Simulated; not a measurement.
# YMgAu: a trial structure relaxed, part 4 of 4

Aim: relax YMgAu from this start, KLiTe type (P4/nmm, No. 129), and see where it ends.

DFT PBE, scalar-relativistic, plane waves, PAW.

## 5. Changing settings: mp_grid.grid [6, 6, 5]

Input file input.yaml:

```yaml
crystal:
  lattice:
    - [4.8044872608, 0.0, 0.0]
    - [0.0, 4.8044872608, 0.0]
    - [0.0, 0.0, 6.9059625205]
  atoms:
    - { symbol: "Y", position: [0.0, 0.0, 0.0] }
    - { symbol: "Y", position: [0.5, 0.5, 0.0] }
    - { symbol: Mg, position: [0.5, 0.0, 0.6315736628] }
    - { symbol: Mg, position: [0.0, 0.5, 0.3684263372] }
    - { symbol: Au, position: [0.5, 0.0, 0.2424627954] }
    - { symbol: Au, position: [0.0, 0.5, 0.7575372046] }
basis:
  ecutwfc: 420
kpoints:
  mp_grid: { grid: [6, 6, 5] }
hamiltonian:
  xc: pbe
scf:
  occupations: { method: gaussian, width: 0.1 }
output:
  forces: true
  eigenvalues: true
  stress: true
```

Run with:

```console
> dft run input.yaml --threads 1 --pin off --max-ram 2560MiB --backend cpu --events-out ev --progress --plain --runs-dir out
```

Standard output, cut to the lines that bear on the results:

```text
Warning: RAYON_NUM_THREADS=1 ignored (pool sized by the plan → 1); use --threads N
[...]
Pseudopotentials: kind: paw
Pseudopotential: Y, paw, valence charge 11, recommended cutoff 420 eV (normal), Y.paw
Pseudopotential: Mg, paw, valence charge 10, recommended cutoff 420 eV (normal), Mg.paw
Pseudopotential: Au, paw, valence charge 19, recommended cutoff 420 eV (normal), Au.paw
Functional definition: PBE
[...]
Crystal: 6 atoms, lattice volume = 159.411 Å³
[...]
  atom   3  Mg     0.00000000     0.00000000    -0.00399878
  atom   4  Mg     0.00000000     0.00000000     0.00399878
  atom   5  Au     0.00000000     0.00000000    -0.01379110
  atom   6  Au     0.00000000     0.00000000     0.01379110
[...]
--- Stress (GPa, compression-positive) ---
       -0.020327       0.000000       0.000000
        0.000000      -0.020327       0.000000
        0.000000       0.000000      -0.108317
  P = ⅓ Tr σ = -0.0497 GPa (-0.497 kbar)
--- Band table (eV; the first three rows and the last of 30) ---
[...]
```

Wall time 15 s (1 thread of Arm Neoverse V1, shared host); peak memory 0.49 GiB.

| run | ending | energy change | pressure (GPa) | gap (eV) | force (eV/Å) | cycles | time |
| --- | --- | --- | --- | --- | --- | --- | --- |
| step 4 | converged | 0 | 0.0 | 0.00 | 0.00 | - | 3.1 min |
| variant | converged | +3.1 meV/atom | 0.0 | 0.00 | 0.01 | 8 | 15 s |

Changing the k-point mesh moves the energy by +3.1 meV/atom. Sampling errors of the energy have no fixed sign. These settings are too coarse to quote as the system's properties.

## 6. Results

The summary covers parts 1 to 4. Changes of volume or cell count from the first structure of part 1.

Formation energies count from the elements, computed with the same settings in runs not shown here.

| quantity | value |
| --- | --- |
| cell | a = 4.804 Å, b = 4.804 Å, c = 6.906 Å, α = 90.00°, β = 90.00°, γ = 90.00° |
| space group | P4/nmm (No. 129) |
| volume | 26.57 Å³/atom |
| gap on the mesh | none (metal) |
| formation energy from the elements | -0.386 eV/atom |

The space group stayed P4/nmm, and from the first guess the volume went from 23.05 to 26.57 Å³/atom. With -0.39 eV/atom it lies under the elements, which doesn't yet make it stable against other compounds of them. The runs treat Au without spin-orbit coupling.
